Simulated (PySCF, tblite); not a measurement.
# C3H12AsBO: geometry, infrared bands and NMR shifts

Aim: predict the infrared bands and NMR shifts of C3H12AsBO (`CCOC[BH2-][AsH3+]`).

Computed with tblite 0.8.0 and PySCF 2.14.0, with density-fitted response routines of our own, on a single molecule in the gas phase. Atoms count from 0, in the outputs and in this text.

## Step 1: The molecule as given

18 atoms, charge 0, multiplicity 1; geometry from: force field or distance geometry start.

Bonds of the start (Å): C0–C1 1.53, C1–O2 1.39, O2–C3 1.42, C3–B4 1.59, B4–As5 2.05, C0–H6 1.11, C0–H7 1.11, C0–H8 1.11, C1–H9 1.13, C1–H10 1.11, C3–H11 1.10, C3–H12 1.13, B4–H13 1.19, B4–H14 1.20, As5–H15 1.56, As5–H16 1.56, As5–H17 1.57.

## Step 2: Geometry optimisation with GFN2-xTB

The job: settings as JSON, then the geometry in Å.

```
{"job": {"kind": "relax", "xc": "GFN2-xTB", "basis": "xTB"}, "charge": 0, "multiplicity": 1}
C      2.729400    -0.861600     0.362000
C      1.640700     0.126100     0.795600
O      0.582200     0.072100    -0.107300
C     -0.426900     0.994900     0.282400
B     -1.654300     0.905500    -0.727300
As    -2.574900    -0.925600    -0.608500
H      3.092000    -0.582500    -0.651800
H      3.576800    -0.827700     1.081600
H      2.311600    -1.892200     0.334400
H      1.303300    -0.171500     1.830300
H      2.092000     1.138600     0.837400
H     -0.041900     2.027500     0.277800
H     -0.813800     0.745400     1.318000
H     -2.442700     1.756100    -0.475800
H     -1.264400     1.082000    -1.846000
H     -1.423900    -1.871200    -1.071200
H     -3.763900    -0.726600    -1.591700
H     -2.930100    -0.982800     0.915200
```

The run is started by

```console
OMP_NUM_THREADS=1 python probes_run.py task.json out
```

One launch serves the whole session: the jobs run in the order shown.

Log:

```text
step      E/eV     max force
  0    -547.65712    2.706
  1    -547.93074    2.154
  2    -548.44132    1.767
  3    -548.59431    1.308
  4    -548.92019    0.606
  5    -548.95101    0.543
  6    -549.04382    0.472
  7    -549.08728    0.502
  8    -549.12152    0.285
  9    -549.13278    0.268
 10    -549.13707    0.228
 11    -549.14092    0.167
 12    -549.14492    0.156
 13    -549.14815    0.194
 14    -549.15095    0.189
 15    -549.15417    0.181
 16    -549.15830    0.183
 17    -549.16293    0.167
 18    -549.16763    0.177
 19    -549.17252    0.195
 20    -549.17825    0.185
 21    -549.18573    0.232
 22    -549.19455    0.231
 23    -549.20371    0.236
 24    -549.21363    0.265
 25    -549.22422    0.273
 26    -549.23395    0.268
 27    -549.24229    0.187
 28    -549.24947    0.190
 29    -549.25585    0.210
 30    -549.26233    0.249
 31    -549.26812    0.224
 32    -549.27134    0.266
 33    -549.27603    0.183
 34    -549.28039    0.154
 35    -549.28543    0.185
 36    -549.29038    0.189
 37    -549.29469    0.169
 38    -549.29760    0.145
 39    -549.30040    0.140
 40    -549.30403    0.146
 41    -549.30784    0.159
 42    -549.31126    0.132
 43    -549.31458    0.133
 44    -549.31844    0.158
 45    -549.32315    0.162
 46    -549.32834    0.189
 47    -549.33298    0.145
 48    -549.33659    0.132
 49    -549.33955    0.123
 50    -549.34208    0.104
 51    -549.34395    0.099
 52    -549.34528    0.093
 53    -549.34648    0.115
 54    -549.34768    0.106
 55    -549.34870    0.071
 56    -549.34942    0.048
 57    -549.34999    0.075
 58    -549.35064    0.073
 59    -549.35174    0.079
 60    -549.35300    0.111
 61    -549.35434    0.119
 62    -549.35570    0.104
 63    -549.35703    0.088
 64    -549.35839    0.086
 65    -549.35978    0.119
 66    -549.36099    0.098
 67    -549.36211    0.116
 68    -549.36338    0.133
 69    -549.36493    0.132
 70    -549.36711    0.154
 71    -549.36997    0.158
 72    -549.37278    0.122
 73    -549.37532    0.122
 74    -549.37767    0.118
 75    -549.38018    0.186
 76    -549.38218    0.099
 77    -549.38472    0.089
 78    -549.38693    0.075
 79    -549.38807    0.070
 80    -549.38930    0.091
 81    -549.39064    0.093
 82    -549.39185    0.071
 83    -549.39275    0.060
 84    -549.39358    0.065
 85    -549.39448    0.065
 86    -549.39533    0.067
 87    -549.39598    0.066
 88    -549.39650    0.067
 89    -549.39714    0.064
 90    -549.39808    0.061
 91    -549.39907    0.066
 92    -549.39993    0.073
 93    -549.40062    0.071
 94    -549.40140    0.060
 95    -549.40211    0.054
 96    -549.40296    0.064
 97    -549.40366    0.065
 98    -549.40448    0.064
 99    -549.40562    0.061
100    -549.40711    0.069
101    -549.40835    0.078
102    -549.40904    0.059
103    -549.40943    0.049
104    -549.40984    0.050
105    -549.41049    0.069
106    -549.41136    0.080
107    -549.41222    0.070
108    -549.41278    0.059
109    -549.41316    0.046
110    -549.41359    0.046
111    -549.41394    0.043
112    -549.41428    0.038
113    -549.41466    0.040
114    -549.41512    0.050
115    -549.41558    0.064
116    -549.41595    0.051
117    -549.41623    0.031
118    -549.41647    0.028
119    -549.41666    0.025
120    -549.41681    0.024
121    -549.41691    0.020
122    -549.41702    0.020
123    -549.41713    0.032
124    -549.41727    0.037
125    -549.41742    0.028
126    -549.41757    0.030
127    -549.41774    0.029
128    -549.41793    0.046
129    -549.41812    0.052
130    -549.41832    0.042
131    -549.41850    0.031
132    -549.41871    0.035
133    -549.41897    0.044
134    -549.41923    0.067
135    -549.41968    0.058
136    -549.42012    0.048
137    -549.42043    0.032
138    -549.42057    0.033
139    -549.42073    0.023
140    -549.42087    0.035
141    -549.42102    0.027
142    -549.42114    0.018
143    -549.42123    0.015
144    -549.42127    0.018
145    -549.42132    0.017
146    -549.42139    0.020
147    -549.42144    0.017
148    -549.42149    0.024
149    -549.42155    0.024
150    -549.42160    0.016
151    -549.42165    0.013
152    -549.42169    0.010
153    -549.42171    0.011
154    -549.42173    0.010
```

The steps of the relaxation: (not every step is listed)

```tsv
step	energy from step 0 (eV)	largest force (eV/Å)
0	0.0000	2.7064
1	-0.2736	2.1541
2	-0.7842	1.7668
3	-0.9372	1.3083
4	-1.2631	0.6057
5	-1.2939	0.5425
6	-1.3867	0.4718
7	-1.4302	0.5019
8	-1.4644	0.2852
22	-1.5374	0.2306
36	-1.6333	0.1888
50	-1.6850	0.1040
64	-1.7013	0.0860
78	-1.7298	0.0748
92	-1.7428	0.0733
106	-1.7542	0.0799
120	-1.7597	0.0241
134	-1.7621	0.0671
148	-1.7644	0.0236
149	-1.7644	0.0239
150	-1.7645	0.0160
151	-1.7645	0.0129
152	-1.7646	0.0105
153	-1.7646	0.0112
154	-1.7646	0.0099
```

Close pairs (by a distance rule), those that changed most:

```tsv
bond	before (Å)	after (Å)	change (Å)
As5–H17	1.566	1.479	-0.087
As5–H15	1.560	1.478	-0.081
B4–As5	2.053	2.113	+0.060
As5–H16	1.556	1.499	-0.057
C3–B4	1.592	1.636	+0.044
C3–H12	1.133	1.099	-0.034
C1–H9	1.128	1.101	-0.027
C0–H7	1.112	1.086	-0.026
```

The final coordinates are the input of the step that follows.

## Step 3: Infrared spectrum with GFN2-xTB

The job: settings as JSON, then the geometry in Å.

```
{"job": {"kind": "ir", "xc": "GFN2-xTB", "basis": "xTB"}, "charge": 0, "multiplicity": 1}
C      2.138646    -1.231966     0.611112
C      1.570569     0.170034     0.759664
O      0.277931     0.189264     0.200164
C     -0.396095     1.452142     0.294232
B     -1.841404     1.254827    -0.446277
As    -1.803942    -0.808547    -0.898472
H      2.166470    -1.505692    -0.441363
H      3.144507    -1.277787     1.018461
H      1.506484    -1.943878     1.137492
H      1.520367     0.455368     1.822351
H      2.210631     0.900222     0.239737
H      0.231266     2.220801    -0.176943
H     -0.479657     1.725802     1.355326
H     -2.800241     1.387888     0.246077
H     -1.946845     1.778151    -1.509941
H     -0.829024    -1.439046    -1.813745
H     -2.981087    -1.450507    -1.568100
H     -1.697337    -1.870758     0.125243
```

Log:

```text
mode    cm-1     km/mol
  1      31.7      7.09
  2      98.0      3.11
  3      98.9      4.26
  4     118.6      1.01
  5     199.6      0.06
  6     214.1      1.64
  7     219.2     13.49
  8     273.4      1.26
  9     321.0      9.46
 10     351.5     12.06
 11     430.9      0.98
 12     516.7     12.04
 13     659.2      1.98
 14     825.8     19.13
 15     843.8      0.03
 16     861.9      1.63
 17     893.7    591.15
 18     918.7      8.90
 19     988.8     37.32
 20     996.9     31.62
 21    1012.9     79.90
 22    1019.5     70.00
 23    1041.0     21.20
 24    1096.5     40.81
 25    1134.2     51.57
 26    1152.4      6.07
 27    1192.2     50.41
 28    1202.6     19.18
 29    1246.4      1.83
 30    1295.4      5.93
 31    1342.5      8.80
 32    1398.9      9.39
 33    1476.2      4.33
 34    1491.4      6.21
 35    1495.3      2.28
 36    1517.8      3.20
 37    1942.7    559.99
 38    2059.8    530.26
 39    2067.7    351.69
 40    2436.3    154.04
 41    2447.8    128.94
 42    2841.2     66.00
 43    2863.2     88.22
 44    2872.8     53.68
 45    2900.9     83.94
 46    3030.6     33.43
 47    3034.6     22.60
 48    3049.5     35.06
```

Which atoms move in the most intense modes:

```tsv
cm⁻¹	km/mol	atoms
894	591.1	H17 25 %, H15 24 %, H16 20 %, H13 11 %
1943	560.0	H16 99 %
2060	530.3	H17 83 %, H15 15 %
2068	351.7	H15 83 %, H17 16 %
2436	154.0	H14 45 %, H13 45 %, B4 10 %
2448	128.9	H13 48 %, H14 48 %
2863	88.2	H12 56 %, H11 35 %
2901	83.9	H11 57 %, H12 37 %
```

## Step 4: Shielding tensors: PBE0/pcSseg-1

Same as in step 3 but for these lines:

```diff
@@ -1,2 +1,2 @@
-{"job": {"kind": "ir", "xc": "GFN2-xTB", "basis": "xTB"}, "charge": 0, "multiplicity": 1}
+{"job": {"kind": "nmr", "xc": "PBE0", "basis": "pcSseg-1"}, "charge": 0, "multiplicity": 1}
 C      2.138646    -1.231966     0.611112
```

With the program's defaults for keys left out, this is: GIAO PBE0/pcSseg-1 NMR shielding, non-relativistic, gas phase.

Log:

```text
coarse grid: 62896 points
cycle   1  E = -2456.5362822237  dE = -3.740e-01  |g| = 9.310e-01  |ddm| = 3.592e+00
cycle   2  E = -2456.4669561257  dE =  6.933e-02  |g| = 1.026e+00  |ddm| = 1.482e+00
cycle   3  E = -2456.6322866835  dE = -1.653e-01  |g| = 2.198e-01  |ddm| = 1.018e+00
cycle   4  E = -2456.6400844314  dE = -7.798e-03  |g| = 6.579e-02  |ddm| = 1.833e-01
cycle   5  E = -2456.6407553248  dE = -6.709e-04  |g| = 7.328e-03  |ddm| = 5.223e-02
cycle   6  E = -2456.6407644792  dE = -9.154e-06  |g| = 2.996e-03  |ddm| = 8.032e-03
final grid: 133584 points
cycle   7  E = -2456.6407407640  dE =  9.350e-07  |g| = 3.636e-03  |ddm| = 5.563e-03
cycle   8  E = -2456.6407390769  dE =  1.687e-06  |g| = 4.493e-03  |ddm| = 6.397e-03
cycle   9  E = -2456.6407439665  dE = -4.890e-06  |g| = 1.666e-04  |ddm| = 3.574e-03
cycle  10  E = -2456.6407439743  dE = -7.830e-09  |g| = 1.892e-05  |ddm| = 1.692e-04
cycle  11  E = -2456.6407439744  dE = -5.593e-11  |g| = 8.007e-06  |ddm| = 2.003e-05
converged SCF energy = -2456.6407439744

GIAO shielding tensors (ppm)
atom      isotropic    diamagn.    paramagn.     s11        s22        s33       span
  0 C      169.395     248.387     -78.992    154.669    168.327    185.190     30.521
  1 C      113.544     244.094    -130.550     78.958     93.468    168.204     89.246
  2 O      263.390     404.563    -141.173    176.905    276.931    336.335    159.430
  3 C      121.916     245.047    -123.131     86.857     97.030    181.860     95.004
  4 B      124.876     186.052     -61.177     93.844    133.234    147.549     53.705
  5 As    1726.406    2876.909   -1150.503   1670.267   1689.985   1818.968    148.701
  6 H       30.431      31.259      -0.828     26.538     29.642     35.112      8.574
  7 H       30.731      27.922       2.809     26.630     27.504     38.058     11.427
  8 H       30.451      31.201      -0.750     26.564     29.651     35.138      8.573
  9 H       28.246      30.709      -2.463     24.229     27.332     33.177      8.948
 10 H       28.189      30.728      -2.539     24.101     27.242     33.225      9.124
 11 H       28.443      30.856      -2.413     24.847     26.906     33.577      8.731
 12 H       28.449      30.883      -2.434     24.687     26.909     33.751      9.064
 13 H       28.965      28.383       0.582     24.750     28.376     33.769      9.018
 14 H       28.884      28.463       0.421     24.662     28.338     33.653      8.991
 15 H       28.040      30.884      -2.843     20.359     23.815     39.947     19.588
 16 H       28.368      28.207       0.161     21.317     21.738     42.048     20.731
 17 H       28.060      30.744      -2.684     20.514     23.688     39.978     19.464
```

It took 29 s on 1 thread of Arm Neoverse V2, shared host; peak memory 0.97 GiB.

Shifts follow as δ = σ(reference) − σ, with reference shieldings (ppm) from runs at the same level and on the same kind of geometry: ¹H TMS 31.72, ¹³C TMS 186.9, ¹⁷O H2O 336.1, ¹¹B BF3·OEt2 100.1, ⁷⁵As AsH3 1989. The references are single molecules in the gas phase, so shifts against H2O, NH3, PH3, H3PO4 or CFCl3 are not on the usual liquid scales and can be off by tens of ppm. Shifts against hydride references such as AlH4− lie on their own scale. Atoms listed in one row are averaged.

```tsv
atoms	environment	σ (ppm)	δ (ppm)
C1	sp3 CH2 bonded to O	113.5	73.4
C3	sp3 CH2 bonded to B and O	121.9	65.0
C0	methyl carbon	169.4	17.5
H15, H16, H17	hydrogen on an arsenic bonded to B	28.16	3.56
H9, H10	hydrogen on an sp3 CH2 bonded to O	28.22	3.50
H11, H12	hydrogen on an sp3 CH2 bonded to B and O	28.45	3.27
H13, H14	hydrogen on a boron bonded to C, As	28.92	2.79
H6, H7, H8	hydrogen on a methyl carbon	30.54	1.18
O2	ether oxygen	263.4	72.7
B4	boron bonded to C, As, 2 H	124.9	-24.8
As5	arsenic bonded to B, 3 H	1726	262
```

Charges from the same density, by scheme (e):

```tsv
atoms	Mulliken	IAO	Hirshfeld	ESP fit
C0	-0.29	-0.42	-0.12	-0.35
C1	0.04	-0.04	0.01	0.24
O2	-0.60	-0.42	-0.12	-0.25
C3	-0.08	-0.17	-0.07	-0.11
B4	0.00	-0.39	-0.07	0.15
As5	0.03	0.60	0.33	0.26
```

Mayer bond orders: C0–C1 1.07, C1–O2 0.90, O2–C3 0.84, C3–B4 0.91, B4–As5 0.67.

Orbitals, density, ELF and potential are computed afterwards from the orbital file.

Frontier orbitals at PBE0/pcSseg-1, with the share of their density that lies nearest to each atom:

```tsv
orbital	energy (eV)	lies on
HOMO	-7.27	O2 53 %; H11, H12 about 10 % each
LUMO	0.32	H15, H17 about 20 % each; B4 12 %; As5 12 %
```

ELF in a plane through or near 8 of the atoms.

Values, 10 rows by 14 columns:
```
0.00 0.00 0.00 0.00 0.00 0.00 0.00 0.00 0.00 0.00 0.00 0.00 0.00 0.00
0.00 0.00 0.00 0.00 0.00 0.00 0.00 0.00 0.00 0.00 0.00 0.00 0.00 0.00
0.00 0.00 0.00 0.00 0.00 0.01 0.03 0.17 0.05 0.01 0.01 0.00 0.00 0.00
0.00 0.00 0.00 0.00 0.11 0.30 0.03 0.62 0.51 0.29 0.30 0.09 0.00 0.00
0.00 0.00 0.05 0.04 0.32 0.40 0.69 0.82 0.90 0.85 0.58 0.19 0.00 0.00
0.00 0.01 0.99 0.99 0.54 0.78 0.65 0.78 0.38 0.88 0.32 0.03 0.00 0.00
0.00 0.00 0.75 0.75 0.54 0.42 0.02 0.07 0.24 0.62 0.64 0.25 0.00 0.00
0.00 0.00 0.00 0.04 0.11 0.06 0.00 0.15 0.42 0.47 1.00 0.99 0.01 0.00
0.00 0.00 0.00 0.00 0.00 0.00 0.00 0.03 0.05 0.15 0.93 0.65 0.00 0.00
0.00 0.00 0.00 0.00 0.00 0.00 0.00 0.00 0.00 0.00 0.00 0.00 0.00 0.00
```
The map spans 12.2 Å across and 9.7 Å up, centred on the molecule. Atoms in the plane (x, y in Å): C0 (-2.4, -0.7), C1 (-1.6, 0.6), O2 (-0.3, 0.3), C3 (0.6, 1.4), B4 (2.1, 0.8), As5 (1.8, -1.3), H7 (-3.5, -0.5), H16 (2.9, -2.3).

log10 of the density (e/Å³) in the same plane.

Ten even steps from ' ' (-4.0) to '@' (2.1):
```
                                                        
                                                        
                        ..........                      
                  ......::------::::........            
              ..::::::::----====----::::::::..          
            ..::--------==++****++======----::..        
          ..::--==++++====++******++++++====--::..      
        ..::--==++******++**##%%********++++==::..      
      ..::----==++**%%****##********@@##**++==::..      
    ..::--++++++****##**##@@##++++++**++++==--::..      
    ..--==****************##**++++****++++==--::..      
    ..--==******@@**++==++++++++**####**++==--::..      
    ..::--++++******++========++##@@@@**++==--::..      
      ..::--====++++==------==++**####****++==::..      
        ..::----====----::--==++++++******++==--..      
          ..::::::::::....::--========++++++==::..      
              ........  ....::--------======--..        
                            ..::::::::::::::..          
                                ............            
                                                        
```
The map spans 12.2 Å across and 9.7 Å up, centred on the molecule. Atoms in the plane (x, y in Å): C0 (-2.4, -0.7), C1 (-1.6, 0.6), O2 (-0.3, 0.3), C3 (0.6, 1.4), B4 (2.1, 0.8), As5 (1.8, -1.3), H7 (-3.5, -0.5), H16 (2.9, -2.3).

On the surface of density 0.002 e/bohr³ the electrostatic potential runs from -1.07 to 0.94 V.

## Step 5: What came out

| quantity | value |
| --- | --- |
| strongest single infrared mode (GFN2-xTB) | 894 cm⁻¹, 591 km/mol |
| zero-point energy (GFN2-xTB) | 88.0 kcal/mol |
| ¹³C shifts against TMS (PBE0/pcSseg-1) | 73.4, 65.0, 17.5 ppm |
| ¹H shifts against TMS (PBE0/pcSseg-1, means over atoms taken as alike) | 3.56, 3.50, 3.27, 2.79, 1.18 ppm |
| ¹⁷O shifts against H2O (PBE0/pcSseg-1) | 72.7 ppm |
| ¹¹B shifts against BF3·OEt2 (PBE0/pcSseg-1) | -24.8 ppm |
| ⁷⁵As shifts against AsH3 (PBE0/pcSseg-1) | 262 ppm |
| surface potential, least and greatest | -1.07 V and 0.94 V |

In words: Over 154 steps the energy fell by 1.765 eV; of the close pairs, As5–H17 changed most, 1.566 to 1.479 Å. No mode is imaginary among the 48: a minimum at this level. The strongest single mode, at 894 cm⁻¹, is carried by H17, H15, H16, H13. Unscaled tight-binding wavenumbers are off by several per cent, some by more. Its intensities can rank the bands wrongly. C1 (sp3 CH2 bonded to O) lies farthest downfield among carbon, at 73.4 ppm; deshielded by the electronegative neighbour. At PBE0/pcSseg-1: Shielding is most anisotropic at O2 (span 159 ppm, paramagnetic term -141 ppm). Spin-orbit coupling is left out, which matters for shieldings and couplings at and beside the heavy atoms.
